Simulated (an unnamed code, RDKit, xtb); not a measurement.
# Solving SnSiH4ClO, step by step, part 3 of 3

Task: start from the formula SnSiH4ClO (odd number of electrons), draw up candidate structures, narrow them down in stages, and characterise the one that lies lowest at 298.15 K.

xtb, the unnamed code and PySCF; isolated molecules.

### 15 Frequencies after a tight-binding relaxation (GFN2-xTB)

File start.xyz:

```xyz
8
c088b
Cl     0.249739     1.049821    -1.579984
O      2.360715     0.541923     0.597396
Si     1.303018     1.715619     0.091823
Sn    -0.273613     2.120073     2.074074
H      2.021611     2.943187    -0.362145
H      3.019009     0.238683    -0.037080
H     -1.374874     3.402937     1.734039
H     -1.192822     0.705014     2.419575
```

Launch:

```console
$ xtb start.xyz --gfn 2 --ohess tight --uhf 1
```

Standard output:

```text
* xtb version 6.7.1
   ID    Z sym.   atoms
    1   17 Cl     1
    2    8 O      2
    3   14 Si     3
    4   50 Sn     4
    5    1 H      5-8

           -------------------------------------------------
          |                Calculation Setup                |
           -------------------------------------------------

          program call               : xtb start.xyz --gfn 2 --ohess tight --uhf 1
          coordinate file            : start.xyz
          omp threads                :                     2

           -------------------------------------------------
          |                 G F N 2 - x T B                 |
           -------------------------------------------------

      * Hamiltonian:
        H0-scaling (s, p, d)           1.850000    2.230000    2.230000
        zeta-weighting                 0.500000
      * Dispersion:
        s8                             2.700000
        a1                             0.520000
        a2                             5.000000
        s9                             5.000000
      * Repulsion:
        kExp                           1.500000    1.000000
        rExp                           1.000000
      * Coulomb:
        alpha                          2.000000
        third order                    shell-resolved
        anisotropic                    true
        a3                             3.000000
        a5                             4.000000
        cn-shift                       1.200000
        cn-exp                         4.000000
        max-rad                        5.000000

          ...................................................
          :                      SETUP                      :
          :.................................................:
          :  # basis functions                  38          :
          :  # atomic orbitals                  35          :
          :  # shells                           15          :
          :  # electrons                        25          :
          :  max. iterations                   250          :
          :  Hamiltonian                  GFN2-xTB          :
          :  restarted?                      false          :
          :  GBSA solvation                  false          :
          :  PC potential                    false          :
          :  electronic temp.          300.0000000     K    :
          :  accuracy                    1.0000000          :
          :  -> integral cutoff          0.2500000E+02      :
          :  -> integral neglect         0.1000000E-07      :
          :  -> SCF convergence          0.1000000E-05 Eh   :
          :  -> wf. convergence          0.1000000E-03 e    :
          :  Broyden damping             0.4000000          :
          :  net charge                          0          :
          :  unpaired electrons                  1          :
          ...................................................

[... 121 lines left out ...]
 * total energy  :   -14.5523130 Eh     change       -0.8602653E-02 Eh
[... 101 lines left out ...]
 * total energy  :   -14.5552076 Eh     change       -0.5504813E-04 Eh
[... 105 lines left out ...]
 * total energy  :   -14.5553309 Eh     change       -0.1074624E-04 Eh
[... 101 lines left out ...]
 * total energy  :   -14.5554471 Eh     change       -0.3752038E-04 Eh
[... 112 lines left out ...]
 * total energy  :   -14.5555569 Eh     change       -0.1233879E-05 Eh
[... 107 lines left out ...]
 * total energy  :   -14.5555812 Eh     change       -0.2660075E-05 Eh
[... 107 lines left out ...]
 * total energy  :   -14.5555968 Eh     change       -0.2777613E-05 Eh
[... 118 lines left out ...]
 * total energy  :   -14.5556144 Eh     change       -0.2263480E-05 Eh
[... 109 lines left out ...]
 * total energy  :   -14.5556289 Eh     change       -0.2683635E-05 Eh
[... 106 lines left out ...]
 * total energy  :   -14.5556442 Eh     change       -0.2200074E-05 Eh
[... 104 lines left out ...]
 * total energy  :   -14.5559014 Eh     change       -0.2080430E-05 Eh
[... 105 lines left out ...]
 * total energy  :   -14.5559154 Eh     change       -0.2438227E-05 Eh
[... 107 lines left out ...]
 * total energy  :   -14.5559298 Eh     change       -0.2369408E-05 Eh
[... 118 lines left out ...]
 * total energy  :   -14.5559423 Eh     change       -0.1768996E-05 Eh
[... 107 lines left out ...]
 * total energy  :   -14.5559539 Eh     change       -0.1879513E-05 Eh
[... 105 lines left out ...]
 * total energy  :   -14.5559648 Eh     change       -0.1885879E-05 Eh
[... 107 lines left out ...]
 * total energy  :   -14.5559775 Eh     change       -0.2207016E-05 Eh
[... 106 lines left out ...]
 * total energy  :   -14.5559903 Eh     change       -0.2116080E-05 Eh
[... 107 lines left out ...]
 * total energy  :   -14.5560039 Eh     change       -0.2421976E-05 Eh
[... 39 lines left out ...]
   *** FAILED TO CONVERGE GEOMETRY OPTIMIZATION IN 219 ITERATIONS ***
[... 65 lines left out ...]
          :  -> SCF convergence          0.1000000E-05 Eh   :
[... 196 lines left out ...]
          :  # imaginary freq.                       0      :
[... 9 lines left out ...]
    mode    ω/cm⁻¹     T·S(HO)/kcal·mol⁻¹    T·S(FR)/kcal·mol⁻¹   T·S(vib)
   ------------------------------------------------------------------------
       1     26.86    -1.80349 (  7.69%)    -1.24021 ( 92.31%)    -1.28350
       2     65.97    -1.27314 ( 75.19%)    -0.97426 ( 24.81%)    -1.19898
       3    117.74    -0.93533 ( 96.85%)    -0.80272 (  3.15%)    -0.93115
       4    190.66    -0.66232 ( 99.53%)    -0.65998 (  0.47%)    -0.66231
       5    234.51    -0.54983 ( 99.79%)    -0.59866 (  0.21%)    -0.54993
       6    273.40    -0.46948 ( 99.89%)    -0.55322 (  0.11%)    -0.46957
   ------------------------------------------------------------------------

   temp. (K)  partition function   enthalpy   heat capacity  entropy
                                   cal/mol     cal/K/mol   cal/K/mol   J/K/mol
 298.15  VIB   429.                 3364.432     18.498     21.323
         ROT  0.463E+06              888.752      2.981     28.907
         INT  0.199E+09             4253.185     21.479     50.229
         TR   0.278E+28             1481.254      4.968     41.799
         TOT                        5734.4387    26.4468    92.0282   385.0460

       T/K    H(0)-H(T)+PV         H(T)/Eh          T*S/Eh         G(T)/Eh
   ------------------------------------------------------------------------
    298.15    0.913841E-02    0.421370E-01    0.437256E-01   -0.158860E-02
   ------------------------------------------------------------------------

         :::::::::::::::::::::::::::::::::::::::::::::::::::::
         ::                  THERMODYNAMIC                  ::
         :::::::::::::::::::::::::::::::::::::::::::::::::::::
         :: total free energy         -14.557600409265 Eh   ::
         ::.................................................::
         :: total energy              -14.556011809565 Eh   ::
         :: zero point energy           0.032998557615 Eh   ::
         :: G(RRHO) w/o ZPVE           -0.034587157315 Eh   ::
         :: G(RRHO) contrib.           -0.001588599700 Eh   ::
         :::::::::::::::::::::::::::::::::::::::::::::::::::::

optimized geometry written to: xtbopt.xyz

           -------------------------------------------------
          | TOTAL ENERGY              -14.556011809565 Eh   |
          | TOTAL ENTHALPY            -14.513874842266 Eh   |
          | TOTAL FREE ENERGY         -14.557600409265 Eh   |
          | GRADIENT NORM               0.000312720961 Eh/α |
          | HOMO-LUMO GAP               3.850166410634 eV   |
           -------------------------------------------------

------------------------------------------------------------------------
------------------------------------------------------------------------
 total:
```

The run stopped without converging.

### 16 The cation at the same geometry (PBE0/def2-TZVPD)

File input.yaml:

```yaml
crystal:
  periodic: [false, false, false]
  atoms:
    - {symbol: Cl, position_ang: [0.249739, 1.049821, -1.579984]}
    - {symbol: O, position_ang: [2.360715, 0.541923, 0.597396]}
    - {symbol: Si, position_ang: [1.303018, 1.715619, 0.091823]}
    - {symbol: Sn, position_ang: [-0.273613, 2.120073, 2.074074]}
    - {symbol: H, position_ang: [2.021611, 2.943187, -0.362145]}
    - {symbol: H, position_ang: [3.019009, 0.238683, -0.037080]}
    - {symbol: H, position_ang: [-1.374874, 3.402937, 1.734039]}
    - {symbol: H, position_ang: [-1.192822, 0.705014, 2.419575]}
basis:
  gaussian:
    orbitals: def2-TZVPD
hamiltonian:
  xc: pbe0
total_charge: 1
```

Launch:

```console
$ dft run input.yaml --threads 2 --pin off --max-ram 4350MiB --events-out events.jsonl --progress --plain --runs-dir runs
```

Standard output, shortened:

```text
Warning: RAYON_NUM_THREADS=2 ignored (pool sized by the plan → 2); use --threads N
[... 2 set-up lines as earlier in the session ...]
[...]
1480 factors; their error is unknown
[...]
mean field -28329.80763285 eV, -1041.1012278739 hartree, gradient 2.9e-5 eV, S^2 0.000000; 0 other end points of the search recorded, 0 dependent functions left out
reference -28329.80768454 eV, -1041.1012297735 hartree; 32, 32 occupied and 189, 189 virtual orbitals, 1480 factors
Total energy: -28329.80768454 eV, -1041.1012297735 hartree
```

Run time: 4.2 s. Hardware: 2 threads of Intel Xeon Platinum 8375C at 2.90GHz (Ice Lake), shared host; peak memory 0.52 GiB.

Difference from the parent: 8.02 eV. Only this spin of the product was run; a higher spin can lie lower.

### 17 The anion at the same geometry (PBE0/def2-TZVPD)

input.yaml: that of step 16 with these lines changed.

```diff
@@ -12,6 +12,5 @@
 basis:
-  gaussian:
-    orbitals: def2-TZVPD
-hamiltonian:
-  xc: pbe0
-total_charge: 1
+  gaussian: {orbitals: def2-TZVPD}
+total_charge: -1
+hamiltonian: {xc: {name: PBE0}}
+scf: {lower_state_search: off}
```

Launch:

```console
$ dft run input.yaml --threads 2 --pin off --max-ram 4350MiB --events-out events.jsonl --progress --plain --runs-dir runs
```

Standard output, shortened:

```text
Warning: RAYON_NUM_THREADS=2 ignored (pool sized by the plan → 2); use --threads N
[... 2 set-up lines as earlier in the session ...]
[...]
1480 factors; their error is unknown
[...]
mean field -28339.41914125 eV, -1041.4544442927 hartree, gradient 3.8e-6 eV, S^2 0.000000; 0 other end points of the search recorded, 0 dependent functions left out
reference -28339.41918783 eV, -1041.4544460043 hartree; 33, 33 occupied and 188, 188 virtual orbitals, 1480 factors
Total energy: -28339.41918783 eV, -1041.4544460043 hartree
Checks for a lower state left out: stability, starts, cluster_reference, orbital_swaps, neighbouring_geometries, increment
```

Run time: 3 s. Hardware: 2 threads of Intel Xeon Platinum 8375C at 2.90GHz (Ice Lake), shared host; peak memory 0.52 GiB.

Parent less the species with the added electron: 1.59 eV.

### 18 The quartet at the same geometry (PBE0/def2-TZVPD)

input.yaml: that of step 17 with these lines changed.

```diff
@@ -13,4 +13,3 @@
   gaussian: {orbitals: def2-TZVPD}
-total_charge: -1
 hamiltonian: {xc: {name: PBE0}}
-scf: {lower_state_search: off}
+magnetization: {spin_polarized: true, initial_magnetization: 3}
```

Launch:

```console
$ dft run input.yaml --threads 2 --pin off --max-ram 4350MiB --events-out events.jsonl --progress --plain --runs-dir runs
```

Standard output, shortened:

```text
Warning: RAYON_NUM_THREADS=2 ignored (pool sized by the plan → 2); use --threads N
[... 2 set-up lines as earlier in the session ...]
[...]
1480 factors; their error is unknown
[...]
mean field -28332.38933017 eV, -1041.1961035004 hartree, gradient 1.0e-5 eV, S^2 3.756952; 5 other end points of the search recorded, 0 dependent functions left out
reference -28332.38938945 eV, -1041.1961056789 hartree; 34, 31 occupied and 187, 190 virtual orbitals, 1480 factors
Total energy: -28332.38938945 eV, -1041.1961056789 hartree
```

It took 30 s on 2 threads of Intel Xeon Platinum 8375C at 2.90GHz (Ice Lake), shared host; peak memory 1.2 GiB.

It lies 5.44 eV above the doublet.

### 19 What came out

What follows sums up all 3 parts.

| quantity | value |
| --- | --- |
| lowest structure found | O[Si@H](Cl)[SnH2], doublet, C1 |
| next finalist | O[Si@H](Cl)[SnH2], doublet, 0.0 kcal/mol higher in G |
| share at equilibrium, among the finalists | 49.4 % |
| funnel | 76 starts, 58 minima at GFN2-xTB, 17 screening runs, 5 rescued, 6 relaxed, 4 ranked |
| harmonic wavenumbers, lowest and highest (PBE0-D3(BJ)/def2-SVP) | 73 and 3906 cm⁻¹ |
| rotational constants, same geometry | 0.1329, 0.03308, 0.02799 cm⁻¹ |
| dipole moment (PBE0/def2-TZVPD) | 1.49 D |
| HOMO energy (highest over α and β) (PBE0/def2-TZVPD) | -6.11 eV |
| LUMO energy (lowest over α and β) (PBE0/def2-TZVPD) | -3.24 eV |
| vertical ionisation energy (to the singlet cation) | 8.02 eV |
| vertical electron affinity | 1.59 eV |
| vertical quartet less doublet | +5.44 eV |

`O[Si@H](Cl)[SnH2]` comes out lowest. The next finalist is drawn with the same bonds. At 0.0 kcal/mol the two aren't resolved. The thermal terms turn the order: in electronic energy alone `O[Si@H](Cl)[SnH2]` is lowest. With modes this soft, harmonic terms can't settle so small a difference. HF/STO-3G, HF/def2-SVP and MP2/def2-SVP already put its bonding pattern lowest among the structures in one piece; GFN2-xTB favours the doublet [H].[SiH3][O][Sn][Cl] (c697c, not a finalist); r2SCAN-D4/def2-SVP and PBE0-D3(BJ)/def2-SVP favour the doublet O[SiH2][SnH][Cl]. Spin-orbit coupling, which matters for elements this heavy, is left out. 8 minima inside the window were never screened. Lowest found is not proven lowest: the search is finite, and each finalist counts with one conformer. Patterns outside the rules of the enumeration were met only by chance.
